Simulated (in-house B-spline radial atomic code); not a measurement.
**Hs⁷⁸⁺: RPA and G0W0 on different mean-field starts**

Question: which mean-field start gives which removal energy for Hs⁷⁸⁺, before and after G0W0?

Program: an in-house B-spline radial atomic code, version 1. Level of theory: RPA, second order, AC-SOSEX and G0W0 (contour deformation) on a scalar-relativistic mean field, all electrons; no spin-orbit coupling, Breit or QED terms, no two-electron picture change. These are calculated values, not measurements, unless marked.

### 1 The system

- element: hassium (Z = 108)
- charge: +78
- electrons: 30
- configuration: [Ar] 3d10 4s2
- next ion, run as well: [Ar] 3d10 4s1
- Hamiltonian: scalar-relativistic (spin-free one-electron X2C), finite nucleus
- starts: Hartree-Fock, PBE, LC-ωPBE, PBE0, PBEsol

The outer shells:

Hs78+
```
[Ar] core
3d [↑↓][↑↓][↑↓][↑↓][↑↓]
4s [↑↓]
```

### 2 Hartree-Fock start

Input settings:

```ini
Z = 108
electrons = 30.0
configuration = [Ar] 3d10 4s2
hamiltonian = x2c
method = hf
lmax = 9
rms_radius = 5.966643181944908
spin_polarised = False
box_radius = 1.51
intervals = 58
```

Launch:

```
> python run_gw.py task.json out
```

The settings of every run stand in task.json; they run in order.

Results of the run (chosen fields of its result record, rounded):

```text
{
  "status": "converged",
  "energies [hartree]": {
    "mean_field": -36472.00224,
    "exx_total": -36472.00224,
    "exchange": -429.3183829,
    "rpa": -2.9487416,
    "rpa_summed": -2.9106738,
    "direct_second_order": -3.0256277,
    "second_order_exchange": 0.90820992,
    "sosex": 0.89527238
  },
  "rpa_by_multipole [hartree]": [-0.767124, -1.10731, -0.44263, -0.282646, -0.143696, -0.0845422, -0.0425915, -0.0240612, -0.0109073, -0.00414724, -0.000885339, -0.000133828],
  "polarisability [bohr^3: independent particles, RPA]": [0.00249384, 0.00219611],
  "gap [hartree]": 31.55551,
  "levels [hartree]": [
    {"name": "4s", "occ": 1, "e": -266.3829, "sx": -6.712754, "vxc": -6.712754, "sc": -0.1517171, "z": 0.9985415, "qp": -266.5357, "tail": -0.001033721},
    {"name": "3d", "occ": 1, "e": -408.1829, "sx": -15.32385, "vxc": -15.32385, "sc": 0.1121665, "z": 0.998423, "qp": -408.0742, "tail": -0.00345717},
    {"name": "3p", "occ": 1, "e": -462.973, "sx": -17.24255, "vxc": -17.24255, "sc": 0.1818988, "z": 0.9911243, "qp": -462.794, "tail": -0.002875587},
    {"name": "3s", "occ": 1, "e": -540.5464, "sx": -20.78627, "vxc": -20.78627, "sc": 0.6084893, "z": 0.8982688, "qp": -539.9404, "tail": -0.00244522},
    {"name": "4p", "occ": 0, "e": -234.8274, "sx": -2.909271, "vxc": -2.909271, "sc": -0.108187, "z": 0.9982763, "qp": -234.9366, "tail": -0.001035282}
  ],
  "ion_energies [hartree]": {
    "mean_field": -36205.63575,
    "exx_total": -36205.63575,
    "exchange": -424.8965433,
    "rpa": -2.7997013,
    "rpa_summed": -2.7625744,
    "direct_second_order": -2.8650222,
    "second_order_exchange": 0.87447904,
    "sosex": 0.86367204
  }
}
```

Wall time 5.3 s (1 thread, shared host).

In the record, exx_total is the Hartree-Fock functional on the start's orbitals, rpa_summed the RPA energy up to lmax and rpa the same with the tail beyond it, gap the smallest same-spin excitation energy of the start. For a level, e is the start's value, sx and sc the exchange and correlation self-energies, vxc the start's own term, z the quasi-particle weight, and qp = e + sx − vxc + sc + tail. Deeper levels of weight under 0.85 meet poles of the self-energy and are not shown.

Highest level 4s: -7248.65 eV in the start, -7252.81 eV after G0W0, weight 1.00.

The largest part of the RPA energy comes from multipole 1 (38 % of the sum).

### 3 PBE start

The settings differ from step 2 so:

```diff
@@ -4,3 +4,3 @@
 hamiltonian = x2c
-method = hf
+method = pbe,pbe
 lmax = 9
```

Main fields:

```text
{
  "status": "converged",
  "energies [hartree]": {
    "mean_field": -36481.51988,
    "exx_total": -36471.94842,
    "exchange": -429.3233881,
    "rpa": -3.0060001,
    "rpa_summed": -2.9677927,
    "direct_second_order": -3.0880036,
    "second_order_exchange": 0.92566829,
    "sosex": 0.91170633
  },
  "rpa_by_multipole [hartree]": [-0.784038, -1.13295, -0.450126, -0.28676, -0.145354, -0.0853705, -0.0428791, -0.0241816, -0.0109519, -0.00416284, -0.000887923, -0.000134189],
  "polarisability [bohr^3: independent particles, RPA]": [0.00272496, 0.00237348],
  "gap [hartree]": 28.4912,
  "levels [hartree]": [
    {"name": "4s", "occ": 1, "e": -265.1467, "sx": -6.762219, "vxc": -5.522842, "sc": -0.1588081, "z": 0.9983468, "qp": -266.5459, "tail": -0.001043398},
    {"name": "3d", "occ": 1, "e": -403.9206, "sx": -15.32352, "vxc": -11.05544, "sc": 0.1248982, "z": 0.9982279, "qp": -408.0672, "tail": -0.003468297},
    {"name": "3p", "occ": 1, "e": -457.2203, "sx": -17.22719, "vxc": -11.47534, "sc": 0.2249332, "z": 0.9945786, "qp": -462.7501, "tail": -0.002895643},
    {"name": "3s", "occ": 1, "e": -533.003, "sx": -20.78059, "vxc": -13.23926, "sc": 0.2193988, "z": 0.9526208, "qp": -540.3276, "tail": -0.002638195},
    {"name": "4p", "occ": 0, "e": -236.6555, "sx": -2.95778, "vxc": -4.794083, "sc": -0.1158714, "z": 0.9979749, "qp": -234.9361, "tail": -0.001052141}
  ],
  "ion_energies [hartree]": {
    "mean_field": -36214.565,
    "exx_total": -36205.58259,
    "exchange": -424.8920842,
    "rpa": -2.8487485,
    "rpa_summed": -2.8114913,
    "direct_second_order": -2.9176521,
    "second_order_exchange": 0.88944123,
    "sosex": 0.87799231
  }
}
```

Run time: 5.3 s. Hardware: 1 thread, shared host.

Highest level 4s: -7215.01 eV in the start, -7253.08 eV after G0W0, weight 1.00.

### 4 LC-ωPBE start

The settings differ from step 3 so:

```diff
@@ -4,3 +4,3 @@
 hamiltonian = x2c
-method = pbe,pbe
+method = lc_wpbe
 lmax = 9
```

Main fields:

```text
{
  "status": "converged",
  "energies [hartree]": {
    "mean_field": -36481.71303,
    "exx_total": -36471.94889,
    "exchange": -429.326452,
    "rpa": -3.0026907,
    "rpa_summed": -2.9644882,
    "direct_second_order": -3.084285,
    "second_order_exchange": 0.92449252,
    "sosex": 0.91063687
  },
  "rpa_by_multipole [hartree]": [-0.783373, -1.13102, -0.44972, -0.28657, -0.145286, -0.0853368, -0.0428686, -0.0241774, -0.0109503, -0.00416232, -0.000887823, -0.000134176],
  "polarisability [bohr^3: independent particles, RPA]": [0.00268658, 0.0023438],
  "gap [hartree]": 28.94571,
  "levels [hartree]": [
    {"name": "4s", "occ": 1, "e": -265.407, "sx": -6.761618, "vxc": -5.781769, "sc": -0.1580261, "z": 0.9983721, "qp": -266.5459, "tail": -0.001043298},
    {"name": "3d", "occ": 1, "e": -404.1176, "sx": -15.32241, "vxc": -11.24882, "sc": 0.1241014, "z": 0.9982423, "qp": -408.0706, "tail": -0.003467846},
    {"name": "3p", "occ": 1, "e": -457.4355, "sx": -17.22739, "vxc": -11.68825, "sc": 0.2216125, "z": 0.9946484, "qp": -462.756, "tail": -0.002900716},
    {"name": "3s", "occ": 1, "e": -533.2394, "sx": -20.78133, "vxc": -13.47363, "sc": 0.1838644, "z": 0.9374653, "qp": -540.3658, "tail": -0.002584103},
    {"name": "4p", "occ": 0, "e": -236.4613, "sx": -2.957936, "vxc": -4.599374, "sc": -0.1151833, "z": 0.9980155, "qp": -234.9361, "tail": -0.001052154}
  ],
  "ion_energies [hartree]": {
    "mean_field": -36214.73964,
    "exx_total": -36205.5831,
    "exchange": -424.8948491,
    "rpa": -2.8464806,
    "rpa_summed": -2.809228,
    "direct_second_order": -2.9151791,
    "second_order_exchange": 0.88862809,
    "sosex": 0.87722704
  }
}
```

It took 5.6 s on 1 thread, shared host.

The 4s level moves from -7222.09 to -7253.08 eV (weight 1.00).

### 5 PBE0 start

The settings differ from step 4 so:

```diff
@@ -4,3 +4,3 @@
 hamiltonian = x2c
-method = lc_wpbe
+method = pbe0
 lmax = 9
```

Main fields:

```text
{
  "status": "converged",
  "energies [hartree]": {
    "mean_field": -36479.56193,
    "exx_total": -36471.97213,
    "exchange": -429.3230172,
    "rpa": -2.9913269,
    "rpa_summed": -2.9531541,
    "direct_second_order": -3.0719822,
    "second_order_exchange": 0.92116348,
    "sosex": 0.90747622
  },
  "rpa_by_multipole [hartree]": [-0.779711, -1.12633, -0.448216, -0.285718, -0.144936, -0.0851623, -0.0428073, -0.0241516, -0.0109408, -0.00415898, -0.000887286, -0.000134101],
  "polarisability [bohr^3: independent particles, RPA]": [0.00266242, 0.00232583],
  "gap [hartree]": 29.26065,
  "levels [hartree]": [
    {"name": "4s", "occ": 1, "e": -265.468, "sx": -6.749915, "vxc": -5.832769, "sc": -0.156979, "z": 0.998399, "qp": -266.5432, "tail": -0.001041002},
    {"name": "3d", "occ": 1, "e": -405.0074, "sx": -15.32364, "vxc": -12.14421, "sc": 0.1214983, "z": 0.9982818, "qp": -408.0688, "tail": -0.003465584},
    {"name": "3p", "occ": 1, "e": -458.6802, "sx": -17.23122, "vxc": -12.93923, "sc": 0.2137366, "z": 0.9947496, "qp": -462.7614, "tail": -0.002896524},
    {"name": "3s", "occ": 1, "e": -534.9116, "sx": -20.78222, "vxc": -15.14889, "sc": 0.09073693, "z": 0.8896567, "qp": -540.4567, "tail": -0.002453685},
    {"name": "4p", "occ": 0, "e": -236.2073, "sx": -2.94564, "vxc": -4.330624, "sc": -0.1138519, "z": 0.9980578, "qp": -234.9372, "tail": -0.001047939}
  ],
  "ion_energies [hartree]": {
    "mean_field": -36212.7438,
    "exx_total": -36205.60605,
    "exchange": -424.8941727,
    "rpa": -2.8362372,
    "rpa_summed": -2.7990122,
    "direct_second_order": -2.9042095,
    "second_order_exchange": 0.88560345,
    "sosex": 0.87432356
  }
}
```

Wall time 5.3 s (1 thread, shared host).

G0W0 moves 4s down by 29.3 eV, to -7253.01 eV.

### 6 PBEsol start

The settings differ from step 5 so:

```diff
@@ -4,3 +4,3 @@
 hamiltonian = x2c
-method = pbe0
+method = pbesol
 lmax = 9
```

Main fields:

```text
{
  "status": "converged",
  "energies [hartree]": {
    "mean_field": -36470.5368,
    "exx_total": -36471.95604,
    "exchange": -429.2215526,
    "rpa": -3.0060057,
    "rpa_summed": -2.9678001,
    "direct_second_order": -3.08805,
    "second_order_exchange": 0.92559875,
    "sosex": 0.91162912
  },
  "rpa_by_multipole [hartree]": [-0.78398, -1.133, -0.450145, -0.286765, -0.145353, -0.0853666, -0.0428773, -0.0241806, -0.0109515, -0.00416282, -0.000887843, -0.000134173],
  "polarisability [bohr^3: independent particles, RPA]": [0.00272608, 0.00237423],
  "gap [hartree]": 28.47212,
  "levels [hartree]": [
    {"name": "4s", "occ": 1, "e": -265.0843, "sx": -6.764151, "vxc": -5.458952, "sc": -0.158776, "z": 0.9983472, "qp": -266.5493, "tail": -0.001043793},
    {"name": "3d", "occ": 1, "e": -403.8846, "sx": -15.32279, "vxc": -11.01085, "sc": 0.1250212, "z": 0.9982262, "qp": -408.075, "tail": -0.003468013},
    {"name": "3p", "occ": 1, "e": -457.1465, "sx": -17.22431, "vxc": -11.39071, "sc": 0.2252365, "z": 0.9945586, "qp": -462.7578, "tail": -0.002894751},
    {"name": "3s", "occ": 1, "e": -532.8259, "sx": -20.7742, "vxc": -13.04708, "sc": 0.2228022, "z": 0.9538944, "qp": -540.3328, "tail": -0.002639833},
    {"name": "4p", "occ": 0, "e": -236.6121, "sx": -2.960093, "vxc": -4.751065, "sc": -0.115882, "z": 0.9979739, "qp": -234.9381, "tail": -0.001052898}
  ],
  "ion_energies [hartree]": {
    "mean_field": -36203.69215,
    "exx_total": -36205.5907,
    "exchange": -424.7932248,
    "rpa": -2.8486409,
    "rpa_summed": -2.8113847,
    "direct_second_order": -2.9175652,
    "second_order_exchange": 0.88933733,
    "sosex": 0.87788549
  }
}
```

Wall time 5.1 s (1 thread, shared host).

The 4s level moves from -7213.31 to -7253.18 eV (weight 1.00).

### 7 All runs in one table

| start | level | mean field (eV) | G0W0 (eV) | weight | RPA (hartree) | RPA+SOSEX (hartree) | α, direct RPA (bohr³) | time | miss (eV) |
| --- | --- | --- | --- | --- | --- | --- | --- | --- | --- |
| Hartree-Fock | 4s | -7248.65 | -7252.81 | 0.999 | -2.94874 | -2.05347 | 0.002196 | 5.3 s | +22.8 |
| PBE | 4s | -7215.01 | -7253.08 | 0.998 | -3.00600 | -2.09429 | 0.002373 | 5.3 s | +23.1 |
| LC-ωPBE | 4s | -7222.09 | -7253.08 | 0.998 | -3.00269 | -2.09205 | 0.002344 | 5.6 s | +23.1 |
| PBE0 | 4s | -7223.75 | -7253.01 | 0.998 | -2.99133 | -2.08385 | 0.002326 | 5.3 s | +23.0 |
| PBEsol | 4s | -7213.31 | -7253.18 | 0.998 | -3.00601 | -2.09438 | 0.002374 | 5.1 s | +23.2 |

The miss is the G0W0 removal energy (the level with its sign changed) less the tabulated theoretical ionisation energy, 7230.0 ± 120 eV. Times are single runs on a shared host.

Removal energy from total energies of the two species (eV):

| start | mean field | HF functional | RPA | RPA+SOSEX | second order |
| --- | --- | --- | --- | --- | --- |
| Hartree-Fock | 7248.2 | 7248.2 | 7252.3 | 7251.4 | 7251.7 |
| PBE | 7264.2 | 7248.2 | 7252.5 | 7251.5 | 7251.8 |
| LC-ωPBE | 7264.7 | 7248.2 | 7252.4 | 7251.5 | 7251.8 |
| PBE0 | 7260.5 | 7248.2 | 7252.4 | 7251.5 | 7251.8 |
| PBEsol | 7261.2 | 7248.2 | 7252.5 | 7251.5 | 7251.8 |

### 8 What came out

```
                                          quantity                                                                value
   highest level, mean field (range over the runs)                                              -7248.65 to -7213.31 eV
         highest level, G0W0 (range over the runs)                                              -7253.18 to -7252.81 eV
                            RPA correlation energy                                             -3.006 to -2.949 hartree
                                         RPA+SOSEX                                           -2.0944 to -2.0535 hartree
tabulated theoretical ionisation energy (4s shell)  7230.0 ± 120 eV (NIST Atomic Spectra Database, ionization energies)
               G0W0 removal energy less that value                                                    +22.8 to +23.2 eV
```

The starts spread the highest level over 35.3 eV; after G0W0 0.37 eV remain, 1.0 % of that. Semilocal starts leave the level too high; G0W0 lowers it by 38 to 40 eV. RPA gives the most correlation on PBEsol and the least on Hartree-Fock (1.9 % apart); over the runs it loosely follows the gap of the start, as smaller excitation energies give more correlation. All G0W0 removal energies agree with the tabulated theoretical ionisation energy, 7230.0 ± 120 eV, within its uncertainty. Read as a removal energy, the bare PBE level is off by -15.0 eV (-0.21 %) and the nearest bare level, PBE0's, by -6.25 eV. As differences of total energies the mean miss over the starts is 30 eV for mean field, 22 eV for RPA, 22 eV for RPA+SOSEX. The reference's uncertainty exceeds the spread between them.
